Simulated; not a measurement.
# MgGeP2 (II-IV-V2 ordering on zincblende lattice): testing the settings of Wannier runs

Which of these Wannier inputs for MgGeP2 (II-IV-V2 ordering on zincblende lattice) end well? Each is run as it stands.

Program: an electronic-structure code. Level of theory: plane waves, PAW; the settings change from run to run, as each input shows. These are calculated values, not measurements.

## (1) The starting structure

It takes space group R3m (No. 160, trigonal). Conventional cell: a = 3.972 Å, b = 3.972 Å, c = 19.825 Å, α = 90.00°, β = 90.00°, γ = 120.00°. Around Mg (site symmetry 3m) lie 4 P at 2.43 to 2.62 Å. Ge (site symmetry 3m) has 4 P at 2.23 to 2.48 Å in its first shell of neighbours. P (site symmetry 3m) is surrounded by 1 Ge at 2.23 Å and 3 Mg at 2.43 Å. P (site symmetry 3m) is surrounded by 3 Ge at 2.48 Å and 1 Mg at 2.62 Å.

Structure file:

```cif
data_structure
_symmetry_space_group_name_H-M 'P 1'
_symmetry_Int_Tables_number 1
_cell_length_a 6.9948
_cell_length_b 6.9948
_cell_length_c 6.9948
_cell_angle_alpha 32.989
_cell_angle_beta 32.989
_cell_angle_gamma 32.989
_cell_volume 90.29
loop_
_atom_site_label
_atom_site_type_symbol
_atom_site_fract_x
_atom_site_fract_y
_atom_site_fract_z
_atom_site_occupancy
Mg1 Mg 0.00547 0.00547 0.00547 1
Ge1 Ge 0.49182 0.49182 0.49182 1
P1 P 0.37952 0.37952 0.37952 1
P2 P 0.87319 0.87319 0.87319 1
```

The cell was relaxed beforehand with r2SCAN; those runs aren't shown.

## (2) Run 1

input.yaml

```yaml
crystal:
  lattice:
    - [1.9859915582, 1.1466127607, 6.6082300794]
    - [-1.9859915582, 1.1466127607, 6.6082300794]
    - [0.0, -2.2932255215, 6.6082300794]
  atoms:
    - { symbol: Mg, position: [1.0054678396, 0.0054678396, 0.0054678396] }
    - { symbol: Ge, position: [0.491822595, 0.491822595, 0.491822595] }
    - { symbol: P, position: [0.3795151565, 0.3795151565, 0.3795151565] }
    - { symbol: P, position: [0.8731944089, 0.8731944089, 0.8731944089] }
kpoints:
  mp_grid: { grid: [6, 6, 6] }
  band_path:
    path:
      - [[0.0, 0.0, 0.0], [-0.5, -0.5, -0.5], [-0.5, -0.1867378034924, -0.8132621965076]]
      - [[-0.1867378034924, 0.1867378034924, -0.5], [3.025403316778e-16, 2.318613387564e-16, -0.5], [0.0, 0.0, 0.0], [2.769262526052e-16, 0.3433689017462, -0.3433689017462]]
      - [[-0.3433689017462, 2.636638739455e-16, -0.6566310982538], [-0.5, 1.5597143798e-16, -0.5], [0.0, 0.0, 0.0]]
    npoints: 10
hamiltonian:
  xc: pbe
scf:
  occupations: { method: fermi_dirac, width: 0.02 }
  n_extra_bands: 9
output:
  forces: false
  stress: false
  eigenvalues: true
  wannier:
    kmesh: [6, 6, 6]
    projections: [{ species: P, l: p, shell: 3 }, { species: Ge, l: p, shell: 4 }]
    minimise: true
    write_hr: true
    conv_tol: 1.0e-08
    max_iter: 1000
    disentanglement: { window: [-15.75, 19.19], frozen_window: [0.67, 7.38] }
```

The run is started by

```console
$ dft run input.yaml --threads 4 --pin off --max-ram 3686MiB --backend cpu --events-out ev --progress --plain --runs-dir out
```

Log (excerpt; [...] marks lines left out):

```text
Warning: RAYON_NUM_THREADS=4 ignored (pool sized by the plan → 4); use --threads N
[...]
scf.n_extra_bands = 9 over 17 filled bands (N_el = 34.0): the run solves 26 bands
[...]
Pseudopotentials: kind: paw
Pseudopotential: Mg, paw, valence charge 10, recommended cutoff 420 eV (normal), Mg.paw
Pseudopotential: Ge, paw, valence charge 14, recommended cutoff 420 eV (normal), Ge.paw
Pseudopotential: P, paw, valence charge 5, recommended cutoff 420 eV (normal), P.paw
Functional definition: PBE
[...]
Crystal: 4 atoms, lattice volume = 90.288 Å³
Basis set: ecut = 420 eV, 1775 PW (Γ), FFT grids on a1−a3, a2−a3, a3
Bands: 26, of which v1, the nominal top of the filled ones, is band 17 counted from 1 (16 counted from 0)
Symmetry: 6 space group operations
Space group: R3m (ITA 160), of the structure as read, at distance tolerance 4.5e-5 Å
k-points: 32 of 216 (time reversal used)
[...]
SCF iter   1: F=—  HF=-7730.915563 eV  |F-HF|=—  |Δ(HF+E_count)|=         —  Δρ=2.66e-3  dr2=2.76e-2  ethr=1.77e-3  ⟨swp⟩=6.5  Hψ=4462  notcnv=0  defer=1
[...]
SCF iter   6: F=-7730.907711 eV  HF=-7730.907711 eV  |F-HF|=2.96e-8  |Δ(HF+E_count)|=   1.14e-7  Δρ=1.08e-5  dr2=8.40e-8  ethr=2.94e-10  ⟨swp⟩=8.0  Hψ=4106  notcnv=0
[...]
NSCF: frozen V_eff on 73 k-points
NSCF: frozen V_eff on 34 k-points
the Wannier pass solved 34 of the 216 points of its mesh, and has the states at the others by symmetry: states obtained by the crystal's operations at points that were solved too leave a residual of 2.55e-13 eV (read by the count's bands and the next), within 5.56e-6 eV
NSCF: frozen V_eff on 34 k-points
the Wannier pass solved 34 of the 216 points of its mesh, and has the states at the others by symmetry: states obtained by the crystal's operations at points that were solved too leave a residual of 2.22e-13 eV (read by the count's bands and the next), within 5.56e-6 eV
NSCF: frozen V_eff on 34 k-points
the Wannier pass solved 34 of the 216 points of its mesh, and has the states at the others by symmetry: states obtained by the crystal's operations at points that were solved too leave a residual of 5.04e-13 eV (read by the count's bands and the next), within 5.56e-6 eV
SCF converged after 6 iterations
Free energy (F): -7730.907711 eV
[...]
E sigma→0 (E₀):  -7730.907182 eV
Entropy (-TS):   -0.001058 eV (-0.264 meV/atom)
Fermi energy:    5.843476 eV
[...]
--- Band table (eV; the first three rows and the last of 32) ---
  k-point 0: bands = ["-68.8536", "-35.6197", "-35.6023", "-35.6023", "-19.2974", "-19.2974", "-19.2696", "-19.2433", "-19.2433", "-6.9547", "-4.1172", "-0.6643", "3.8316", "3.8316", "4.8923", "5.1088", "5.9170", "5.9170", "8.3358", "8.3358", "9.1022", "10.1688", "11.8902", "11.8902", [...]
Wannier search: line search 1 of at most 1000: gauge-dependent spread (as the search counts it) 2.8287327 Å², largest recent change 3.5e0 Å² and fall left 6.7e-2 Å² against conv_tol 1.0e-8 Å², 0 stops escaped
```

Wall time 5.3 s (4 threads of AMD EPYC 9R45 (Zen 5), shared host); peak memory 0.71 GiB.

The windows are typed on the program's own energy scale, on which the last band filled by count tops at 5.92 eV (the bands overlap, so it is not filled everywhere).

The head of wannier.spreads.toml:

```toml
omega_i_ang2 = 20.76667014356874
omega_d_ang2 = 0.06784951251080532
omega_od_ang2 = 1.5044548219022706
omega_total_ang2 = 22.338974477981814
least_projectability = 0.010662401763588764
b_vectors_match_mmn = true
n_iter = 30
converged = true
rejected_fitted_steps = 1
dis_converged = true
dis_n_iter = 806
dis_n_moved = 0
dis_level_miss = 0.009601721501719077
```

The functions (centres in Å, on-site energies from the highest level of the last filled band):

```
n       x       y       z  spread (Å²)  on-site (eV)  nearest atoms  distance (Å)
1  -0.203   0.117   7.491        2.424        -2.079             P3          0.24
2   0.203   0.117   7.491        2.424        -2.079             P3          0.24
3   0.000  -0.234   7.491        2.424        -2.079             P3          0.24
4  -0.192  -0.111  17.476        2.541        -1.188             P4          0.28
5   0.192  -0.111  17.476        2.541        -1.188             P4          0.28
6   0.000   0.222  17.476        2.541        -1.188             P4          0.28
7  -0.517   0.298   9.865        2.482        -0.860            Ge2          0.61
8   0.517   0.298   9.865        2.482        -0.860            Ge2          0.61
9   0.000  -0.597   9.865        2.482        -0.860            Ge2          0.61
```

Along the path each interpolated band stays within 0.63, 0.04, 0.02, 0.03, 0.02, 0.02, 0.15, 0.72, 0.72 eV of the nearest computed level, from the lowest band up; bands outside the frozen window needn't match, and between the mesh's points a coarse mesh lets the others stray too.

The least projectability is 0.01: some state is hardly reached by the trial orbitals.

## (3) Run 2

Edit input.yaml of step 2 so:

```diff
@@ -22,3 +22,3 @@
   occupations: { method: fermi_dirac, width: 0.02 }
-  n_extra_bands: 9
+  n_extra_bands: 6
 output:
@@ -28,3 +28,3 @@
   wannier:
-    kmesh: [6, 6, 6]
+    kmesh: [5, 5, 5]
     projections: [{ species: P, l: p, shell: 3 }, { species: Ge, l: p, shell: 4 }]
@@ -34,2 +34 @@
     max_iter: 1000
-    disentanglement: { window: [-15.75, 19.19], frozen_window: [0.67, 7.38] }
```

The run is started by

```console
$ dft run input.yaml --threads 4 --pin off --max-ram 3686MiB --backend cpu --events-out ev --progress --plain --runs-dir out
```

Log (excerpt; [...] marks lines left out):

```text
Warning: RAYON_NUM_THREADS=4 ignored (pool sized by the plan → 4); use --threads N
[...]
scf.n_extra_bands = 6 over 17 filled bands (N_el = 34.0): the run solves 23 bands
[...]
[... 5 set-up lines as earlier in the session ...]
[...]
Crystal: 4 atoms, lattice volume = 90.288 Å³
Basis set: ecut = 420 eV, 1775 PW (Γ), FFT grids on a1−a3, a2−a3, a3
Bands: 23, of which v1, the nominal top of the filled ones, is band 17 counted from 1 (16 counted from 0)
[... 2 set-up lines as earlier in the session ...]
k-points: 32 of 216 (time reversal used)
[...]
SCF iter   1: F=—  HF=-7730.915628 eV  |F-HF|=—  |Δ(HF+E_count)|=         —  Δρ=2.65e-3  dr2=2.77e-2  ethr=1.77e-3  ⟨swp⟩=6.8  Hψ=3998  notcnv=0
[...]
WARN: eigensolver did not converge (k=19): 1 band(s) unlocked after 20 sweeps at ethr=1.27e-12 eV (storage-precision floor; scheduled 1.00e-12 eV) (lowest unlocked band 22, counted from 0; max residual 4.15e-6 eV among the unlocked bands, 4.15e-6 eV over every band; other slots of this [...]
the Wannier pass solved 21 of the 125 points of its mesh, and has the states at the others by symmetry: states obtained by the crystal's operations at points that were solved too leave a residual of 2.74e-13 eV (read by the count's bands and the next), within 5.56e-6 eV
NSCF: frozen V_eff on 21 k-points
the Wannier pass solved 21 of the 125 points of its mesh, and has the states at the others by symmetry: states obtained by the crystal's operations at points that were solved too leave a residual of 2.75e-13 eV (read by the count's bands and the next), within 5.56e-6 eV
SCF converged after 6 iterations
Free energy (F): -7730.907711 eV
[...]
E sigma→0 (E₀):  -7730.907182 eV
Entropy (-TS):   -0.001058 eV (-0.264 meV/atom)
Fermi energy:    5.843484 eV
[...]
--- Band table (eV; the first three rows and the last of 32) ---
[... band rows left out ...]
[...]
Wannier search: line search 1 of at most 1000: gauge-dependent spread (as the search counts it) 3.7293868 Å², largest recent change 6.9e-1 Å² and fall left 3.7e-3 Å² against conv_tol 1.0e-8 Å², 0 stops escaped
```

Run time: 1.8 s. Hardware: 4 threads of AMD EPYC 9R45 (Zen 5), shared host; peak memory 0.48 GiB.

The eigensolver's warning concerns residuals under 0.0001 eV, too small to move the results.

wannier.win names the bands that the functions span: combinations of 13-24 (counted from 1; 17 are filled by count, though the bands overlap). Combinations are drawn from entangled bands, so such a model needn't follow any one band.

The head of wannier.spreads.toml:

```toml
omega_i_ang2 = 33.06468374277
omega_d_ang2 = 0.22099874052351398
omega_od_ang2 = 3.498025591603506
omega_total_ang2 = 36.78370807489702
least_projectability = 0.1506185786751379
b_vectors_match_mmn = true
n_iter = 82
converged = true
rejected_fitted_steps = 2
```

The functions (centres in Å, on-site energies from the highest level of the last filled band):

```
n       x       y       z  spread (Å²)  on-site (eV)  nearest atoms  distance (Å)
1   0.013   0.008   7.407        5.648         0.297             P3          0.12
2  -0.045   0.060   7.398        2.395        -1.346             P3          0.15
3   0.030  -0.069   7.398        2.395        -1.346             P3          0.15
4  -0.006  -0.003  17.441        3.343        -1.255             P4          0.13
5   0.021  -0.028  17.311        3.590        -0.065             P4          0.03
6  -0.014   0.032  17.311        3.590        -0.065             P4          0.03
7   0.013   0.008   9.836        7.107         1.474            Ge2          0.09
8  -0.053   0.076   9.624        4.358         0.858            Ge2          0.16
9   0.038  -0.084   9.624        4.358         0.858            Ge2          0.16
```

Along the path each interpolated band stays within 0.08, 0.09, 0.05, 0.08, 0.03, 0.17, 0.33, 0.30, 0.85 eV of the nearest computed level, from the lowest band up.

The least projectability is 0.15: some state is hardly reached by the trial orbitals.

## (4) Run 3

Edit input.yaml of step 3 so:

```diff
@@ -22,3 +22,3 @@
   occupations: { method: fermi_dirac, width: 0.02 }
-  n_extra_bands: 6
+  n_extra_bands: 9
 output:
@@ -28,3 +28,3 @@
   wannier:
-    kmesh: [5, 5, 5]
+    kmesh: [6, 6, 6]
     projections: [{ species: P, l: p, shell: 3 }, { species: Ge, l: p, shell: 4 }]
@@ -34 +34,2 @@
     max_iter: 1000
+    disentanglement: { window: [-18.65, 13.53], frozen_window: [0.22, 8.34] }
```

The run is started by

```console
$ dft run input.yaml --threads 4 --pin off --max-ram 3686MiB --backend cpu --events-out ev --progress --plain --runs-dir out
```

Log:

```text
Warning: RAYON_NUM_THREADS=4 ignored (pool sized by the plan → 4); use --threads N
basis.fft_grid_basis auto: the FFT boxes are laid along the combinations [[1, 0, -1], [0, 1, -1], [0, 0, 1]] of the cell's own vectors, 3.972, 3.972 and 6.995 Å long. The dense box has 27×27×48 points. Along the cell's own vectors, as sized, it would have 48×48×48, 3.16 times as many. Of the 6 symmetry operations that the crystal satisfies within crystal.symmetry.tolerance (time reversal apart; of a slab, those that keep its plane) the dense box along the cell's own vectors carries 6, and the one as laid loses 4 of those. basis.fft_grid_basis: typed keeps the cell's own vectors: state it where this run's energies or levels are differenced outside the engine with another run's, or held beside a run that keeps those vectors.
scf.n_extra_bands = 9 over 17 filled bands (N_el = 34.0): the run solves 26 bands
Engine: dft, x86_64-unknown-linux-gnu
[... 5 set-up lines as earlier in the session ...]
  parameter kappa = 0.804
  parameter beta = 0.06672455060314922
  exchange = pbe_x(kappa = kappa, mu = beta*pi^2/3)
  correlation = pbe_c(beta = beta)
Crystal: 4 atoms, lattice volume = 90.288 Å³
Basis set: ecut = 420 eV, 1775 PW (Γ), FFT grids on a1−a3, a2−a3, a3
Bands: 26, of which v1, the nominal top of the filled ones, is band 17 counted from 1 (16 counted from 0)
[... 2 set-up lines as earlier in the session ...]
k-points: 32 of 216 (time reversal used)
Non-local potential: Mg, projectors of the file, l = 0: 3, l = 1: 2, l = 2: 1
Non-local potential: Ge, projectors of the file, l = 0: 2, l = 1: 2, l = 2: 3, l = 3: 1
Non-local potential: P, projectors of the file, l = 0: 2, l = 1: 2, l = 2: 2
PAW form: soft (Blöchl's): semilocal exchange-correlation on the pseudo side does not see the compensation charge
PAW one-centre angular grid: Mg, 110 points (default); XC on 64 Gauss nodes
PAW one-centre angular grid: Ge, 590 points (default); XC on 64 Gauss nodes
PAW one-centre angular grid: P, 110 points (default); XC on 64 Gauss nodes
Initial density: superposition of atomic densities (neutral atoms: chi_scale 0, normalization atom), corrected by the library's trained network
Initial wavefunctions: pseudopotential atomic-orbital guess
Functional: x = pbe(κ = 0.804, μ = 0.2195149727645171), c = pbe(β = 0.06672455060314922)
SCF iter   1: F=—  HF=-7730.915563 eV  |F-HF|=—  |Δ(HF+E_count)|=         —  Δρ=2.66e-3  dr2=2.76e-2  ethr=1.77e-3  ⟨swp⟩=6.5  Hψ=4462  notcnv=0  defer=1
preconditioner: auto → LDOS  [metal: Δε(μ)=0.034 eV  Ē_g=10.203 eV  σ=0.020 eV  W_gap=0.39  n_scr=22 (ndim 8)  ℏωp=15.6 eV  f_vac=0.011  D(μ)=0.74/eV (n_scr^D=2)  β→1.0]
SCF iter   2: F=—  HF=-7730.913903 eV  |F-HF|=—  |Δ(HF+E_count)|=   1.66e-3  Δρ=2.42e-3  dr2=2.66e-2  ethr=8.12e-5  ⟨swp⟩=3.2  Hψ=1607  notcnv=0  defer=114
SCF iter   3: F=—  HF=-7730.907752 eV  |F-HF|=—  |Δ(HF+E_count)|=   6.15e-3  Δρ=4.32e-4  dr2=1.05e-4  ethr=7.82e-5  ⟨swp⟩=2.8  Hψ=1089  notcnv=0  defer=114
SCF iter   4: F=—  HF=-7730.907706 eV  |F-HF|=—  |Δ(HF+E_count)|=   4.59e-5  Δρ=1.14e-4  dr2=1.05e-5  ethr=3.09e-7  ⟨swp⟩=2.8  Hψ=1517  notcnv=0  defer=114
SCF iter   5: F=—  HF=-7730.907711 eV  |F-HF|=—  |Δ(HF+E_count)|=   5.41e-6  Δρ=4.60e-5  dr2=2.25e-6  ethr=3.09e-8  ⟨swp⟩=2.3  Hψ=1158  notcnv=0  defer=114
SCF iter   6: F=-7730.907711 eV  HF=-7730.907711 eV  |F-HF|=2.96e-8  |Δ(HF+E_count)|=   1.14e-7  Δρ=1.08e-5  dr2=8.40e-8  ethr=2.94e-10  ⟨swp⟩=8.0  Hψ=4106  notcnv=0
SCF 1 converged in 6 iterations: F = -7730.907711 eV  dr2 = 8.40e-8
NSCF: frozen V_eff on 73 k-points
NSCF: frozen V_eff on 34 k-points
the Wannier pass solved 34 of the 216 points of its mesh, and has the states at the others by symmetry: states obtained by the crystal's operations at points that were solved too leave a residual of 2.55e-13 eV (read by the count's bands and the next), within 5.56e-6 eV
NSCF: frozen V_eff on 34 k-points
the Wannier pass solved 34 of the 216 points of its mesh, and has the states at the others by symmetry: states obtained by the crystal's operations at points that were solved too leave a residual of 2.22e-13 eV (read by the count's bands and the next), within 5.56e-6 eV
SCF converged after 6 iterations
Free energy (F): -7730.907711 eV
Harris-Foulkes:  -7730.907711 eV  (|F-HF|=2.96e-8)
Internal energy: -7730.906654 eV  (E = F + TS)
E sigma→0 (E₀):  -7730.907182 eV
Entropy (-TS):   -0.001058 eV (-0.264 meV/atom)
Fermi energy:    5.843476 eV
--- Per-component energies (eV) ---
  E_band       = -532.570250
  E_kinetic    = 326.169050
  E_local      = -4631.336092  (includes V_loc(G=0)·N_el)
  E_nonlocal   = 582.615623
  E_hartree    = 1883.947057
  E_xc         = -226.799593
  E_vxc        = -222.474028  (∫ρ·V_xc dr)
  E_paw        = -3450.947147  (= ΣΔE_a)
  E_vpaw       = -355.439066  (= ΣTr[D̂ρ^β])
  E_aug_tail   = 0.000323  (compensation charges beyond the density's cutoff)
  E_ewald      = -2214.555875
  E_smearing   = -0.001058  (= −TS)
  E_closure    = -0.000000  (closes the sum)
  Σ components = -7730.907711   (vs F -7730.907711, Δ=0.00e0)
--- Band table (eV; the first three rows and the last of 32) ---
  k-point 0: bands = ["-68.8536", "-35.6197", "-35.6023", "-35.6023", "-19.2974", "-19.2974", "-19.2696", "-19.2433", "-19.2433", "-6.9547", "-4.1172", "-0.6643", "3.8316", "3.8316", "4.8923", "5.1088", "5.9170", "5.9170", "8.3358", "8.3358", "9.1022", "10.1688", "11.8902", "11.8902", "13.3796", "13.8477"]
  k-point 1: bands = ["-68.8536", "-35.6196", "-35.6029", "-35.6025", "-19.2979", "-19.2956", "-19.2685", "-19.2441", "-19.2435", "-6.6815", "-4.0038", "-0.6579", "2.1934", "3.4338", "4.4185", "4.9019", "5.6701", "6.5889", "8.4554", "9.0859", "9.6390", "10.6674", "11.4621", "12.4752", "13.1759", "13.4933"]
  k-point 2: bands = ["-68.8536", "-35.6195", "-35.6040", "-35.6027", "-19.2990", "-19.2921", "-19.2663", "-19.2458", "-19.2438", "-5.9237", "-3.8887", "-1.2445", "1.5627", "2.8447", "3.0852", "3.8361", "5.2587", "6.6811", "9.3024", "9.9557", "10.2963", "10.6281", "11.6224", "12.7183", "13.4201", "13.4545"]
  k-point 31: bands = ["-68.8536", "-35.6197", "-35.6023", "-35.6023", "-19.2974", "-19.2974", "-19.2696", "-19.2433", "-19.2433", "-6.8666", "-4.5064", "0.5415", "2.7803", "3.8567", "3.8567", "5.6708", "5.7606", "5.7606", "8.6554", "8.6554", "9.7751", "11.1499", "12.2395", "12.5115", "12.5115", "13.5620"]
Wannier search: line search 1 of at most 1000: gauge-dependent spread (as the search counts it) 4.6318562 Å², largest recent change 8.1e0 Å² and fall left 1.4e-1 Å² against conv_tol 1.0e-8 Å², 0 stops escaped
```

Wall time 3.4 s (4 threads of AMD EPYC 9R45 (Zen 5), shared host); peak memory 0.57 GiB.

The windows are typed on the program's own energy scale, on which the last band filled by count tops at 5.92 eV (the bands overlap, so it is not filled everywhere).

The head of wannier.spreads.toml:

```toml
omega_i_ang2 = 25.47259983409233
omega_d_ang2 = 0.1476072189644806
omega_od_ang2 = 2.549936417257069
omega_total_ang2 = 28.170143470313878
least_projectability = 0.00029881837475393964
b_vectors_match_mmn = true
n_iter = 48
converged = true
rejected_fitted_steps = 0
dis_converged = true
dis_n_iter = 811
dis_n_moved = 0
dis_level_miss = 0.006927817489534132
```

The functions (centres in Å, on-site energies from the highest level of the last filled band):

```
n       x       y       z  spread (Å²)  on-site (eV)  nearest atoms  distance (Å)
1  -0.214   0.124   7.475        2.588        -2.000             P3          0.25
2   0.214   0.124   7.475        2.588        -2.000             P3          0.25
3   0.000  -0.247   7.475        2.588        -2.000             P3          0.25
4   0.172  -0.100  17.466        3.040        -1.439             P4          0.25
5  -0.172  -0.100  17.466        3.040        -1.439             P4          0.25
6   0.000   0.199  17.466        3.040        -1.439             P4          0.25
7  -0.504   0.291   9.796        3.762        -0.929            Ge2          0.58
8   0.504   0.291   9.796        3.762        -0.929            Ge2          0.58
9   0.000  -0.582   9.796        3.762        -0.929            Ge2          0.58
```

Along the path each interpolated band stays within 0.71, 0.02, 0.05, 0.06, 0.02, 0.02, 0.10, 0.14, 0.48 eV of the nearest computed level, from the lowest band up; bands outside the frozen window needn't match, and between the mesh's points a coarse mesh lets the others stray too.

The least projectability is 0.00: some state is hardly reached by the trial orbitals.

## (5) How the runs ended

```tsv
run	settings	ended	result	time
1	PBE, 9 functions, 6×6×6, window -15.75 to 19.19 eV, frozen 0.67 to 7.38 eV	converged	spread 22.34 Å²	5.3 s
2	PBE, 9 functions, 5×5×5	converged	spread 36.78 Å²	1.8 s
3	PBE, 9 functions, 6×6×6, window -18.65 to 13.53 eV, frozen 0.22 to 8.34 eV	converged	spread 28.17 Å²	3.4 s
```

**Reading.** 3 converged. Over the sound inputs the mean spread of a function spans 2.48 to 4.09 Å². These numbers test the settings; they aren't properties of the solid.
